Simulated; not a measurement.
Debugging vertical energies of changing the electron count of CH3Al2Cl, SMILES [Cl][Al]1[CH2][AlH]1 (the Python package of the program (0.2.0)).

The script, `ch3al2cl.py`:
```python
import dft as az

CUTOFF = "def2-SVPD"
XC = "pbe"
DISPERSION = "d4"


def total_energy(molecule, charge=0, unpaired=0):
    calc = (
        molecule.calculation()
        .basis(CUTOFF)
        .functional(XC, dispersion=DISPERSION)
    )
    if charge:
        calc = calc.charge(charge)
    if unpaired:
        calc = calc.spin("collinear", total=unpaired)
    return calc.run(threads=1).report["free_energy_ev"]

GEOMETRY = """
Cl   -2.25840   -2.52950    1.03870
Al   -0.88820   -0.94110    0.33870
C     0.53350    0.38450    0.60100
Al    0.30990    0.58640   -1.33520
H     0.27790    1.25830    1.20350
H     1.54940   -0.04480    0.87220
H     0.53720    1.21830   -2.76460
"""

ch3al2cl = az.Crystal.molecule()
for line in GEOMETRY.strip().splitlines():
    symbol, *xyz = line.split()
    ch3al2cl = ch3al2cl.atom(symbol, [float(v) for v in xyz])

parent = total_energy(ch3al2cl, 0, 0)
cation = total_energy(ch3al2cl, 1, 1)
print(f"E(N)   = {parent:.5f} eV")
print(f"E(N-1) = {cation:.5f} eV  (1 unpaired)")
print(f"vertical ionisation energy {cation - parent:.3f} eV")
anion = total_energy(ch3al2cl, -1, 1)
print(f"E(N+1) = {anion:.5f} eV  (1 unpaired)")
print(f"vertical electron affinity {parent - anion:.3f} eV" + ("" if anion < parent else " (unbound in this basis)"))
print(f"fundamental gap IP - EA = {cation + anion - 2 * parent:.3f} eV")
```

```console
$ python ch3al2cl.py
Traceback (most recent call last):
  File "ch3al2cl.py", line 35, in <module>
    parent = total_energy(ch3al2cl, 0, 0)
  File "ch3al2cl.py", line 11, in total_energy
    .basis(CUTOFF)
     ~~~~~^^^^^^^^
  ...
dft.errors.InputError: .basis: cutoff (an energy: a number in eV, or e.g. 30 * az.Ry) is a number, got 'def2-SVPD'
```
(Library frames cut from the traceback.)

Find the fault and give the corrected script.

The fault: the basis name must go under gaussian=. The change:

`ch3al2cl.py`:
```python
import dft as az

BASIS_SET = "def2-SVPD"
XC = "pbe"
DISPERSION = "d4"


def total_energy(molecule, charge=0, unpaired=0):
    calc = (
        molecule.calculation()
        .basis(gaussian=BASIS_SET)
        .functional(XC, dispersion=DISPERSION)
    )
    if charge:
        calc = calc.charge(charge)
    if unpaired:
        calc = calc.spin("collinear", total=unpaired)
    return calc.run(threads=1).report["free_energy_ev"]

GEOMETRY = """
Cl   -2.25840   -2.52950    1.03870
Al   -0.88820   -0.94110    0.33870
C     0.53350    0.38450    0.60100
Al    0.30990    0.58640   -1.33520
H     0.27790    1.25830    1.20350
H     1.54940   -0.04480    0.87220
H     0.53720    1.21830   -2.76460
"""

ch3al2cl = az.Crystal.molecule()
for line in GEOMETRY.strip().splitlines():
    symbol, *xyz = line.split()
    ch3al2cl = ch3al2cl.atom(symbol, [float(v) for v in xyz])

parent = total_energy(ch3al2cl, 0, 0)
cation = total_energy(ch3al2cl, 1, 1)
print(f"E(N)   = {parent:.5f} eV")
print(f"E(N-1) = {cation:.5f} eV  (1 unpaired)")
print(f"vertical ionisation energy {cation - parent:.3f} eV")
anion = total_energy(ch3al2cl, -1, 1)
print(f"E(N+1) = {anion:.5f} eV  (1 unpaired)")
print(f"vertical electron affinity {parent - anion:.3f} eV" + ("" if anion < parent else " (unbound in this basis)"))
print(f"fundamental gap IP - EA = {cation + anion - 2 * parent:.3f} eV")
```

The mended script runs so:

Output of `python ch3al2cl.py`:
```text
E(N)   = -26779.59747 eV
E(N-1) = -26772.69643 eV  (1 unpaired)
vertical ionisation energy 6.901 eV
E(N+1) = -26780.66198 eV  (1 unpaired)
vertical electron affinity 1.065 eV
fundamental gap IP - EA = 5.837 eV
```

Total energies depend on the basis set; only differences at equal settings carry meaning. The geometry is a force-field or estimated start, not a minimum of this method, and the basis set is short of its limit. All parts are taken at fixed geometry, without zero-point energy. At an unrelaxed start these energies can be a whole eV from those at the minimum, and a small affinity can change sign. Wall time of the script: 25 s on 1 thread of Arm Neoverse V2, with other jobs on the host, peak memory 0.29 GiB.
